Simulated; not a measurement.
# Ge7I: what a guessed cell relaxes into, part 2 of 4

Aim: relax a trial structure of Ge7I and see where it ends.

DFT PBE, scalar-relativistic, plane waves, PAW. Earlier steps stand in the parts before.

## (3) Coarse relaxation

File input.yaml:

```yaml
crystal:
  lattice:
    - [5.72445134, 0.0, 0.0]
    - [0.0, 5.72445134, 0.0]
    - [0.0, 0.0, 5.72445134]
  atoms:
    - { symbol: Ge, position: [0.17040821, 0.5, 0.5] }
    - { symbol: Ge, position: [0.82959179, 0.5, 0.5] }
    - { symbol: Ge, position: [0.5, 0.17040821, 0.5] }
    - { symbol: Ge, position: [0.5, 0.82959179, 0.5] }
    - { symbol: Ge, position: [0.5, 0.5, 0.17040821] }
    - { symbol: Ge, position: [0.5, 0.5, 0.82959179] }
    - { symbol: Ge, position: [0.5, 0.5, 0.5] }
    - { symbol: I, position: [0.0, 0.0, 0.0] }
basis:
  ecutwfc: 420
kpoints:
  mp_grid: { grid: [4, 4, 4] }
hamiltonian:
  xc: pbe
scf:
  occupations: { method: gaussian, width: 0.1 }
  lower_state_search: "off"
output:
  forces: true
  stress: true
  eigenvalues: true
relax:
  adjacent_minimum: "off"
  f_tol: 0.04
  max_steps: 70
  cell: { stress_tol: 0.4 }
```

Command:

```console
$ dft run input.yaml --threads 1 --pin off --max-ram 2560MiB --backend cpu --events-out ev --progress --plain --runs-dir out
```

What it wrote:

```text
Warning: RAYON_NUM_THREADS=1 ignored (pool sized by the plan → 1); use --threads N
Engine: dft, aarch64-unknown-linux-gnu
Pseudopotentials: kind: paw
Pseudopotential: Ge, paw, valence charge 14, recommended cutoff 420 eV (normal), Ge.paw
Pseudopotential: I, paw, valence charge 17, recommended cutoff 420 eV (normal), I.paw
Functional definition: PBE
  parameter kappa = 0.804
  parameter beta = 0.06672455060314922
  exchange = pbe_x(kappa = kappa, mu = beta*pi^2/3)
  correlation = pbe_c(beta = beta)
Crystal: 8 atoms, lattice volume = 187.587 Å³
Basis set: ecut = 420 eV, 3743 PW (Γ), exchange–correlation on 80×80×80 points (8 copies of the dense FFT grid, shifted against one another)
Bands: 69, of which v1, the nominal top of the filled ones, is band 58 counted from 1 (57 counted from 0)
Symmetry: 48 space group operations
Space group: Pm-3m (ITA 221), of the structure as read, at distance tolerance 5.7e-5 Å
k-points: 10 of 64
Non-local potential: Ge, projectors of the file, l = 0: 2, l = 1: 2, l = 2: 3, l = 3: 1
Non-local potential: I, projectors of the file, l = 0: 2, l = 1: 2, l = 2: 2, l = 3: 2
PAW form: soft (Blöchl's): semilocal exchange-correlation on the pseudo side does not see the compensation charge
PAW one-centre angular grid: Ge, 590 points (default); XC on 64 Gauss nodes
PAW one-centre angular grid: I, 590 points (default); XC on 64 Gauss nodes
Initial density: superposition of atomic densities (neutral atoms: chi_scale 0, normalization atom), corrected by the library's trained network
Initial wavefunctions: pseudopotential atomic-orbital guess
Functional: x = pbe(κ = 0.804, μ = 0.2195149727645171), c = pbe(β = 0.06672455060314922)
SCF iter   1: F=—  HF=-37545.054853 eV  |F-HF|=—  |Δ(HF+E_count)|=         —  Δρ=1.04e-2  dr2=8.27e-1  ethr=1.77e-3  ⟨swp⟩=6.4  Hψ=2951  notcnv=0  defer=2
preconditioner: auto → LDOS  [insulator: Δε(μ)=0.154 eV  Ē_g=23.247 eV  σ=0.100 eV  W_gap=0.58  n_scr=56 (ndim 8)  ℏωp=27.8 eV  f_vac=0.104  D(μ)=4.17/eV (n_scr^D=26)  ε∞_Penn≈2.4  β→1.0]
SCF iter   2: F=—  HF=-37544.950844 eV  |F-HF|=—  |Δ(HF+E_count)|=   1.04e-1  Δρ=8.33e-3  dr2=3.35e-1  ethr=7.19e-4  ⟨swp⟩=3.1  Hψ=1456  notcnv=0  defer=35
SCF iter   3: F=—  HF=-37544.878568 eV  |F-HF|=—  |Δ(HF+E_count)|=   7.23e-2  Δρ=1.75e-3  dr2=1.29e-2  ethr=2.91e-4  ⟨swp⟩=2.2  Hψ=1316  notcnv=0  defer=35
SCF iter   4: F=—  HF=-37544.875695 eV  |F-HF|=—  |Δ(HF+E_count)|=   2.87e-3  Δρ=7.34e-4  dr2=9.67e-4  ethr=1.12e-5  ⟨swp⟩=2.1  Hψ=1272  notcnv=0  defer=29
SCF iter   5: F=—  HF=-37544.875677 eV  |F-HF|=—  |Δ(HF+E_count)|=   1.83e-5  Δρ=2.64e-4  dr2=1.78e-4  ethr=8.41e-7  ⟨swp⟩=2.0  Hψ=1184  notcnv=0  defer=29
SCF iter   6: F=—  HF=-37544.875682 eV  |F-HF|=—  |Δ(HF+E_count)|=   5.76e-6  Δρ=6.00e-5  dr2=4.63e-6  ethr=1.54e-7  ⟨swp⟩=2.0  Hψ=1188  notcnv=0  defer=29
SCF iter   7: F=—  HF=-37544.875833 eV  |F-HF|=—  |Δ(HF+E_count)|=   1.51e-4  Δρ=9.17e-6  dr2=1.31e-7  ethr=4.02e-9  ⟨swp⟩=2.0  Hψ=1241  notcnv=0  defer=29
SCF iter   8: F=-37544.875834 eV  HF=-37544.875834 eV  |F-HF|=3.19e-9  |Δ(HF+E_count)|=   2.67e-8  Δρ=3.08e-6  dr2=1.33e-8  ethr=8.70e-11  ⟨swp⟩=10.7  Hψ=3145  notcnv=0
SCF 1 converged in 8 iterations: F = -37544.875834 eV  dr2 = 1.33e-8
relax step   1: F+E_penalty+E_count = -37544.87583351 eV  Δ(F+E_penalty+E_count) = +0.000e0 eV  max|allowed force component| = 7.564e0 eV/Å  Δτ_max = 0.0000 Å  P = +69.108 GPa  Ω = 187.587 Å³  (8 SCF iters, dr2 threshold 1.00e-7 eV, accepted)
Crystal: 8 atoms, lattice volume = 216.375 Å³
Basis set: ecut = 420 eV, 4169 PW (Γ), exchange–correlation on 80×80×80 points (8 copies of the dense FFT grid, shifted against one another)
Initial density: handed on by an earlier stage of this run
Initial wavefunctions: those handed on with the density
iter 1 solved again at ethr=1.83e-3 eV; its pass at ethr=3.10e-3 eV (dr2=2.10e0 eV) is discarded
SCF iter   1: F=—  HF=-37555.856711 eV  |F-HF|=—  |Δ(HF+E_count)|=         —  Δρ=1.42e-2  dr2=2.10e0  ethr=1.83e-3  ⟨swp⟩=1.8  Hψ=3656  notcnv=0
preconditioner: auto → LDOS  [metal: Δε(μ)=0.013 eV  Ē_g=22.189 eV  σ=0.100 eV  W_gap=0.07  n_scr=56 (ndim 8)  ℏωp=25.9 eV  f_vac=0.161  D(μ)=7.31/eV (n_scr^D=56)  β→1.0]
SCF iter   2: F=—  HF=-37555.420092 eV  |F-HF|=—  |Δ(HF+E_count)|=   4.37e-1  Δρ=8.03e-3  dr2=1.86e-1  ethr=1.83e-3  ⟨swp⟩=3.5  Hψ=1025  notcnv=0
SCF iter   3: F=—  HF=-37555.393401 eV  |F-HF|=—  |Δ(HF+E_count)|=   2.67e-2  Δρ=2.44e-3  dr2=1.86e-2  ethr=1.61e-4  ⟨swp⟩=2.0  Hψ=1457  notcnv=0  defer=33
SCF iter   4: F=—  HF=-37555.391405 eV  |F-HF|=—  |Δ(HF+E_count)|=   2.00e-3  Δρ=1.24e-3  dr2=4.02e-3  ethr=1.62e-5  ⟨swp⟩=2.0  Hψ=1260  notcnv=0  defer=33
SCF iter   5: F=—  HF=-37555.389504 eV  |F-HF|=—  |Δ(HF+E_count)|=   1.90e-3  Δρ=3.35e-4  dr2=5.78e-4  ethr=3.49e-6  ⟨swp⟩=2.0  Hψ=1172  notcnv=0  defer=33
SCF iter   6: F=—  HF=-37555.389655 eV  |F-HF|=—  |Δ(HF+E_count)|=   1.51e-4  Δρ=1.55e-4  dr2=5.40e-5  ethr=5.03e-7  ⟨swp⟩=2.0  Hψ=1234  notcnv=0  defer=33
SCF iter   7: F=—  HF=-37555.389676 eV  |F-HF|=—  |Δ(HF+E_count)|=   2.11e-5  Δρ=3.27e-5  dr2=2.25e-6  ethr=4.70e-8  ⟨swp⟩=2.0  Hψ=1234  notcnv=0  defer=33
SCF iter   8: F=-37555.389679 eV  HF=-37555.389679 eV  |F-HF|=1.06e-7  |Δ(HF+E_count)|=   2.65e-6  Δρ=1.01e-5  dr2=1.69e-7  ethr=6.96e-10  ⟨swp⟩=10.5  Hψ=3208  notcnv=0
SCF 2 converged in 8 iterations: F = -37555.389679 eV  dr2 = 1.69e-7
relax step   2: F+E_penalty+E_count = -37555.38967879 eV  Δ(F+E_penalty+E_count) = -1.051e1 eV  max|allowed force component| = 4.229e-2 eV/Å  Δτ_max = 0.0484 Å  P = +39.595 GPa  Ω = 216.375 Å³  energy of the carried Pulay correction = -1.001e-2 eV  (8 SCF iters, dr2 threshold 8.00e-7 eV, accepted)
Crystal: 8 atoms, lattice volume = 247.983 Å³
Basis set: ecut = 420 eV, 4945 PW (Γ), exchange–correlation on 80×80×80 points (8 copies of the dense FFT grid, shifted against one another)
iter 1 solved again at ethr=1.12e-3 eV; its pass at ethr=3.10e-3 eV (dr2=1.29e0 eV) is discarded
SCF iter   1: F=—  HF=-37561.611913 eV  |F-HF|=—  |Δ(HF+E_count)|=         —  Δρ=1.02e-2  dr2=1.29e0  ethr=1.12e-3  ⟨swp⟩=1.6  Hψ=3546  notcnv=0
preconditioner: auto → LDOS  [metal: Δε(μ)=0.098 eV  Ē_g=21.649 eV  σ=0.100 eV  W_gap=0.50  n_scr=56 (ndim 8)  ℏωp=24.2 eV  f_vac=0.230  D(μ)=5.05/eV (n_scr^D=26)  β→1.0]
SCF iter   2: F=—  HF=-37561.340899 eV  |F-HF|=—  |Δ(HF+E_count)|=   2.71e-1  Δρ=6.36e-3  dr2=3.56e-1  ethr=1.12e-3  ⟨swp⟩=3.6  Hψ=1053  notcnv=0
SCF iter   3: F=—  HF=-37561.301037 eV  |F-HF|=—  |Δ(HF+E_count)|=   3.99e-2  Δρ=2.16e-3  dr2=5.11e-2  ethr=3.09e-4  ⟨swp⟩=2.1  Hψ=1009  notcnv=0  defer=24
SCF iter   4: F=—  HF=-37561.293360 eV  |F-HF|=—  |Δ(HF+E_count)|=   7.68e-3  Δρ=1.12e-3  dr2=4.29e-3  ethr=4.44e-5  ⟨swp⟩=2.0  Hψ=1236  notcnv=0  defer=24
SCF iter   5: F=—  HF=-37561.292297 eV  |F-HF|=—  |Δ(HF+E_count)|=   1.06e-3  Δρ=5.07e-4  dr2=2.65e-3  ethr=3.73e-6  ⟨swp⟩=2.0  Hψ=1191  notcnv=0  defer=24
SCF iter   6: F=—  HF=-37561.292008 eV  |F-HF|=—  |Δ(HF+E_count)|=   2.89e-4  Δρ=1.99e-4  dr2=4.85e-4  ethr=2.31e-6  ⟨swp⟩=2.0  Hψ=799  notcnv=0  defer=24
SCF iter   7: F=—  HF=-37561.291993 eV  |F-HF|=—  |Δ(HF+E_count)|=   1.47e-5  Δρ=4.40e-5  dr2=7.67e-6  ethr=4.22e-7  ⟨swp⟩=1.9  Hψ=724  notcnv=0  defer=24
SCF iter   8: F=—  HF=-37561.291996 eV  |F-HF|=—  |Δ(HF+E_count)|=   3.32e-6  Δρ=1.44e-5  dr2=1.12e-6  ethr=6.67e-9  ⟨swp⟩=2.0  Hψ=1242  notcnv=0  defer=24
SCF iter   9: F=-37561.291996 eV  HF=-37561.291996 eV  |F-HF|=3.06e-7  |Δ(HF+E_count)|=   3.46e-8  Δρ=6.57e-6  dr2=3.39e-7  ethr=6.96e-10  ⟨swp⟩=9.4  Hψ=3071  notcnv=0
SCF 3 converged in 9 iterations: F = -37561.291996 eV  dr2 = 3.39e-7
relax step   3: F+E_penalty+E_count = -37561.29199612 eV  Δ(F+E_penalty+E_count) = -5.902e0 eV  max|allowed force component| = 5.540e-1 eV/Å  Δτ_max = 0.0039 Å  P = +21.914 GPa  Ω = 247.983 Å³  energy of the carried Pulay correction = -1.948e-2 eV  (9 SCF iters, dr2 threshold 8.00e-7 eV, accepted)
[... from here on, the SCF cycles and remarks between the steps are left out ...]
relax step   4: F+E_penalty+E_count = -37564.79046458 eV  Δ(F+E_penalty+E_count) = -3.498e0 eV  max|allowed force component| = 7.371e-1 eV/Å  Δτ_max = 0.0023 Å  P = +10.238 GPa  Ω = 283.443 Å³  energy of the carried Pulay correction = -2.863e-2 eV  (7 SCF iters, dr2 threshold 8.00e-7 eV, accepted)
relax step   5: F+E_penalty+E_count = -37565.90816258 eV  Δ(F+E_penalty+E_count) = -1.118e0 eV  max|allowed force component| = 5.541e-2 eV/Å  Δτ_max = 0.0100 Å  P = -0.662 GPa  Ω = 321.125 Å³  energy of the carried Pulay correction = -3.700e-2 eV  (8 SCF iters, dr2 threshold 8.00e-7 eV, accepted)
relax step   6: F+E_penalty+E_count = -37565.91375627 eV  Δ(F+E_penalty+E_count) = -5.594e-3 eV  max|allowed force component| = 4.703e-2 eV/Å  Δτ_max = 0.0002 Å  P = +0.026 GPa  Ω = 318.602 Å³  energy of the carried Pulay correction = -3.648e-2 eV  (5 SCF iters, dr2 threshold 8.00e-7 eV, accepted)
relax step   7: F+E_penalty+E_count = -37565.91385823 eV  Δ(F+E_penalty+E_count) = -1.020e-4 eV  max|allowed force component| = 2.908e-2 eV/Å  Δτ_max = 0.0004 Å  P = +0.003 GPa  Ω = 318.690 Å³  energy of the carried Pulay correction = -3.650e-2 eV  (4 SCF iters, dr2 threshold 1.38e-7 eV, accepted)
relax step   8: F+E_penalty+E_count = -37567.17703513 eV  Δ(F+E_penalty+E_count) = -1.263e0 eV  max|allowed force component| = 1.649e-2 eV/Å  Δτ_max = 0.0000 Å  P = +6.074 GPa  Ω = 318.690 Å³  stress off target by 6.07e0 GPa  SCF on the basis re-selected at this cell (its energy is not comparable with the rows above)  (9 SCF iters)
relax step   9: F+E_penalty+E_count = -37568.17289972 eV  Δ(F+E_penalty+E_count) = -9.959e-1 eV  max|allowed force component| = 9.651e-2 eV/Å  Δτ_max = 0.0008 Å  P = +2.052 GPa  Ω = 360.454 Å³  energy of the carried Pulay correction = -8.645e-3 eV  (8 SCF iters, dr2 threshold 8.00e-7 eV, accepted)
relax step  10: F+E_penalty+E_count = -37568.34923868 eV  Δ(F+E_penalty+E_count) = -1.763e-1 eV  max|allowed force component| = 9.678e-2 eV/Å  Δτ_max = 0.0059 Å  P = -0.482 GPa  Ω = 405.717 Å³  energy of the carried Pulay correction = -1.857e-2 eV  (8 SCF iters, dr2 threshold 8.00e-7 eV, accepted)
relax step  11: F+E_penalty+E_count = -37568.36831996 eV  Δ(F+E_penalty+E_count) = -1.908e-2 eV  max|allowed force component| = 4.239e-3 eV/Å  Δτ_max = 0.0012 Å  P = -0.094 GPa  Ω = 396.551 Å³  energy of the carried Pulay correction = -1.671e-2 eV  (6 SCF iters, dr2 threshold 5.85e-7 eV, accepted)
Basis set: ecut = 420 eV, 7809 PW (Γ), exchange–correlation on 100×100×100 points (8 copies of the dense FFT grid, shifted against one another)
iter 1 solved again at ethr=7.01e-6 eV; its pass at ethr=3.10e-3 eV (dr2=8.07e-3 eV) is discarded
SCF iter   1: F=—  HF=-37568.064048 eV  |F-HF|=—  |Δ(HF+E_count)|=         —  Δρ=3.07e-3  dr2=8.32e-3  ethr=7.01e-6  ⟨swp⟩=2.0  Hψ=3787  notcnv=0
preconditioner: auto → LDOS  [metal: Δε(μ)=0.015 eV  Ē_g=6.690 eV  σ=0.100 eV  W_gap=0.08  n_scr=80 (ndim 8)  ℏωp=11.0 eV  f_vac=0.365  D(μ)=8.90/eV (n_scr^D=56)  β→1.0]
SCF iter   2: F=—  HF=-37568.393048 eV  |F-HF|=—  |Δ(HF+E_count)|=   3.29e-1  Δρ=4.77e-4  dr2=3.45e-3  ethr=7.01e-6  ⟨swp⟩=3.5  Hψ=1143  notcnv=0
SCF iter   3: F=—  HF=-37568.387954 eV  |F-HF|=—  |Δ(HF+E_count)|=   5.09e-3  Δρ=3.17e-4  dr2=1.04e-3  ethr=3.00e-6  ⟨swp⟩=2.0  Hψ=799  notcnv=0
SCF iter   4: F=—  HF=-37568.393666 eV  |F-HF|=—  |Δ(HF+E_count)|=   5.71e-3  Δρ=1.60e-4  dr2=3.18e-4  ethr=9.01e-7  ⟨swp⟩=2.0  Hψ=862  notcnv=0
SCF iter   5: F=—  HF=-37568.394283 eV  |F-HF|=—  |Δ(HF+E_count)|=   6.16e-4  Δρ=4.25e-5  dr2=2.39e-5  ethr=2.77e-7  ⟨swp⟩=2.1  Hψ=915  notcnv=0
SCF iter   6: F=—  HF=-37568.394524 eV  |F-HF|=—  |Δ(HF+E_count)|=   2.42e-4  Δρ=1.79e-5  dr2=4.13e-6  ethr=2.07e-8  ⟨swp⟩=2.0  Hψ=898  notcnv=0
SCF iter   7: F=—  HF=-37568.394331 eV  |F-HF|=—  |Δ(HF+E_count)|=   1.93e-4  Δρ=5.67e-6  dr2=4.06e-7  ethr=3.59e-9  ⟨swp⟩=2.0  Hψ=815  notcnv=0
SCF iter   8: F=-37568.394332 eV  HF=-37568.394332 eV  |F-HF|=4.19e-9  |Δ(HF+E_count)|=   4.35e-7  Δρ=8.24e-7  dr2=3.38e-9  ethr=4.45e-12  ⟨swp⟩=6.7  Hψ=3431  notcnv=0
SCF 12 converged in 8 iterations: F = -37568.394332 eV  dr2 = 3.38e-9
relax step  12: F+E_penalty+E_count = -37568.39433154 eV  Δ(F+E_penalty+E_count) = -2.601e-2 eV  max|allowed force component| = 4.063e-3 eV/Å  Δτ_max = 0.0000 Å  P = +0.033 GPa  Ω = 396.551 Å³  stress off target by 3.35e-2 GPa  SCF on the basis re-selected at this cell (its energy is not comparable with the rows above)  (8 SCF iters)
basis re-selected at this cell: Δ(F+E_penalty+E_count) = -2.601e-2 eV, ΔP = +0.128 GPa vs the last step (what re-selecting the basis moved, of the pressure what is left beyond the Pulay correction that the steps carried, after the strain that the cell walked since its last selection, with what the two solves' SCF thresholds leave and, on support functions, any second-order correction that the steps lacked; it is no measure of the basis error at this ecutwfc). The dense FFT grid was sized anew with the basis: this SCF ran on 50×50×50 points, the steps before it on 48×48×48, so part of this shift can come from that change (see relax.cell in the input reference). This SCF's stress stands 3.35e-2 GPa from its target on what of the cell is left free (relax.cell.stress_tol is 4.00e-1 GPa) and its largest allowed force component is 4.06e-3 eV/Å (relax.f_tol is 4.00e-2 eV/Å): within both
SCF converged after 8 iterations
Free energy (F): -37568.394332 eV
Harris-Foulkes:  -37568.394332 eV  (|F-HF|=4.19e-9)
Internal energy: -37568.348294 eV  (E = F + TS)
E sigma→0 (E₀):  -37568.371313 eV
Entropy (-TS):   -0.046038 eV (-5.755 meV/atom)
Fermi energy:    1.237652 eV
--- Per-component energies (eV) ---
  E_band       = -2189.954596
  E_kinetic    = 950.109399
  E_local      = -27348.633184  (includes V_loc(G=0)·N_el)
  E_nonlocal   = 2816.393334
  E_hartree    = 12259.337923
  E_xc         = -645.950636
  E_vxc        = -564.364211  (∫ρ·V_xc dr)
  E_paw        = -18930.766278  (= ΣΔE_a)
  E_vpaw       = -2562.136227  (= ΣTr[D̂ρ^β])
  E_aug_tail   = 0.002005  (compensation charges beyond the density's cutoff)
  E_ewald      = -6668.840856
  E_smearing   = -0.046038  (= −TS)
  E_closure    = -0.000000  (closes the sum)
  Σ components = -37568.394332   (vs F -37568.394332, Δ=0.00e0)
--- Forces (eV/Å), atoms counted from 1 ---
  atom   1  Ge     0.00406338    -0.00000000     0.00000000
  atom   2  Ge    -0.00406338     0.00000000    -0.00000000
  atom   3  Ge    -0.00000000     0.00406338    -0.00000000
  atom   4  Ge     0.00000000    -0.00406338     0.00000000
  atom   5  Ge    -0.00000000     0.00000000     0.00406338
  atom   6  Ge     0.00000000    -0.00000000    -0.00406338
  atom   7  Ge    -0.00000000     0.00000000     0.00000000
  atom   8  I     -0.00000000    -0.00000000    -0.00000000
  max |Σ_I F_I| component: 6.07e-18 eV/Å
--- Stress (GPa, compression-positive) ---
        0.033457       0.000000      -0.000000
        0.000000       0.033457      -0.000000
       -0.000000      -0.000000       0.033457
  P = ⅓ Tr σ = 0.0335 GPa (0.335 kbar)
--- Band table (eV; the first three rows and the last of 10) ---
  k-point 0: bands = ["-41.7714", "-41.7714", "-41.7713", "-41.7713", "-41.7713", "-24.0842", "-24.0842", "-23.9429", "-23.9429", "-23.9429", "-23.7754", "-23.6470", "-23.6470", "-23.6470", "-23.6430", "-23.6430", "-23.6430", "-23.6430", "-23.6430", "-23.6138", "-23.6138", "-23.6116", "-23.6116", "-23.6116", "-23.6065", "-23.6032", "-23.5995", "-23.5995", "-23.5995", "-23.5984", "-23.5984", "-23.5373", "-23.5373", "-23.5373", "-23.5350", "-23.5350", "-23.5350", "-23.5025", "-23.5025", "-23.5025", "-10.6524", "-9.1141", "-7.6652", "-7.6652", "-6.3706", "-6.3706", "-6.3706", "-6.3233", "0.4580", "0.4580", "0.4580", "0.9971", "0.9971", "1.0080", "1.0080", "1.0080", "1.0515", "1.0515", "1.0515", "1.0833", "1.0833", "1.0833", "2.4011", "2.4011", "2.4011", "3.1870", "5.3763", "5.3763", "5.3763"]
  k-point 1: bands = ["-41.7714", "-41.7714", "-41.7713", "-41.7713", "-41.7713", "-24.0842", "-24.0718", "-23.9443", "-23.9443", "-23.9429", "-23.7718", "-23.6896", "-23.6464", "-23.6453", "-23.6453", "-23.6432", "-23.6429", "-23.6384", "-23.6384", "-23.6144", "-23.6129", "-23.6119", "-23.6116", "-23.6116", "-23.6079", "-23.6023", "-23.5998", "-23.5998", "-23.5990", "-23.5989", "-23.5984", "-23.5411", "-23.5411", "-23.5373", "-23.5360", "-23.5360", "-23.5350", "-23.5024", "-23.5024", "-23.4718", "-10.6105", "-9.1144", "-7.9864", "-7.6648", "-6.8258", "-6.3667", "-6.3667", "-5.0912", "-1.1346", "0.1848", "0.1848", "0.7324", "0.7324", "0.7879", "0.9979", "1.0121", "1.0282", "1.0282", "1.0550", "1.2636", "1.7774", "1.7774", "2.5124", "2.6338", "2.6338", "4.7470", "4.8477", "4.8477", "5.3768"]
  k-point 2: bands = ["-41.7714", "-41.7714", "-41.7713", "-41.7713", "-41.7713", "-24.0842", "-24.0580", "-23.9457", "-23.9457", "-23.9429", "-23.7597", "-23.7372", "-23.6464", "-23.6450", "-23.6450", "-23.6433", "-23.6428", "-23.6317", "-23.6317", "-23.6145", "-23.6123", "-23.6116", "-23.6116", "-23.6111", "-23.6101", "-23.6011", "-23.6002", "-23.6002", "-23.5998", "-23.5986", "-23.5984", "-23.5463", "-23.5463", "-23.5373", "-23.5361", "-23.5361", "-23.5350", "-23.5023", "-23.5023", "-23.4501", "-10.5645", "-9.1149", "-8.2488", "-7.6645", "-6.8926", "-6.3629", "-6.3629", "-3.6172", "-2.9327", "-0.0240", "-0.0240", "0.7437", "0.7437", "0.8937", "0.9981", "0.9981", "0.9989", "1.0161", "1.0272", "1.0974", "1.9700", "1.9700", "2.5292", "3.6721", "3.6721", "3.6783", "3.6783", "5.3773", "6.3123"]
  k-point 9: bands = ["-41.7714", "-41.7714", "-41.7713", "-41.7713", "-41.7713", "-24.0415", "-24.0415", "-23.9484", "-23.9484", "-23.9484", "-23.7595", "-23.7595", "-23.7595", "-23.6358", "-23.6358", "-23.6358", "-23.6275", "-23.6275", "-23.6275", "-23.6150", "-23.6124", "-23.6124", "-23.6124", "-23.6102", "-23.6102", "-23.6027", "-23.6027", "-23.5998", "-23.5998", "-23.5998", "-23.5948", "-23.5484", "-23.5484", "-23.5484", "-23.5436", "-23.5436", "-23.5436", "-23.5191", "-23.4282", "-23.4282", "-10.3539", "-9.1133", "-8.2455", "-8.2455", "-8.2455", "-4.3938", "-4.3938", "-2.8736", "-2.8736", "-2.8736", "-2.1559", "-0.5452", "-0.5452", "-0.5452", "1.0182", "1.0182", "1.0182", "2.0362", "2.0362", "2.0362", "3.3345", "3.3345", "3.3345", "3.4612", "3.4612", "3.4612", "5.9604", "7.1834", "7.1834"]
--- Relaxed structure (10 steps of the walk, 10 accepted, 2 SCFs on fresh bases) ---
  F+E_penalty+E_count = -37568.39433154 eV   max|allowed force component| = 4.063e-3 eV/Å   (the final SCF, on the basis selected at the relaxed cell)
  cell:  # Å, volume = 396.5509 Å³
    - [7.346824327548024, 3.9882799265019e-33, -1.2518544638517026e-33]
    - [-4.4135894558874195e-34, 7.346824327548024, 3.851859888774472e-34]
    - [-3.209883240645341e-35, 6.419766481290786e-34, 7.346824327548024]
  atoms:
    - { symbol: Ge, position: [0.16462606471676508, 0.5000000000000001, 0.5000000000000001] }
    - { symbol: Ge, position: [0.835373935283235, 0.5000000000000001, 0.5000000000000001] }
    - { symbol: Ge, position: [0.5000000000000001, 0.16462606471676508, 0.5000000000000001] }
    - { symbol: Ge, position: [0.5000000000000001, 0.835373935283235, 0.5000000000000001] }
    - { symbol: Ge, position: [0.5000000000000001, 0.5000000000000001, 0.16462606471676508] }
    - { symbol: Ge, position: [0.5000000000000001, 0.5000000000000001, 0.835373935283235] }
    - { symbol: Ge, position: [0.5000000000000001, 0.5000000000000001, 0.5000000000000001] }
    - { symbol: I, position: [2.284618722185941e-19, 1.3376265057358112e-19, -8.226994880410521e-20] }
```

Run time: 4.5 min. Hardware: 1 thread of Arm Neoverse N1, shared host; peak memory 0.65 GiB.

Relaxation path:

```csv
step,energy from step 1 (eV/cell),largest force component (eV/Å),pressure (GPa),volume (Å³)
1,0.0000,7.5639,69.11,187.59
2,-10.5138,0.0423,39.60,216.38
3,-16.4162,0.5540,21.91,247.98
4,-19.9146,0.7371,10.24,283.44
5,-21.0323,0.0554,-0.66,321.12
6,-21.0379,0.0470,0.03,318.60
7,-21.0380,0.0291,0.00,318.69
8,-22.3012,0.0165,6.07,318.69
9,-23.2971,0.0965,2.05,360.45
10,-23.4734,0.0968,-0.48,405.72
11,-23.4925,0.0042,-0.09,396.55
12,-23.5185,0.0041,0.03,396.55
```

Step 1 is the start. Steps 8, 12 each repeat the geometry before them on a plane-wave basis chosen anew, so the energy can jump there without any move.

|  | before | after | change |
| --- | --- | --- | --- |
| a (Å) | 5.724 | 7.347 | +28.3 % |
| b (Å) | 5.724 | 7.347 | +28.3 % |
| c (Å) | 5.724 | 7.347 | +28.3 % |
| volume (Å³/atom) | 23.45 | 49.57 | +111.4 % |
| shortest distance (Å) | 1.887 | 2.419 | +28.2 % |
| space group (0.01 Å) | Pm-3m | Pm-3m | same |

Forces and stress were held to the start's 48 operations: a distortion of lower symmetry was not tested.

[end of part 2 of 4]
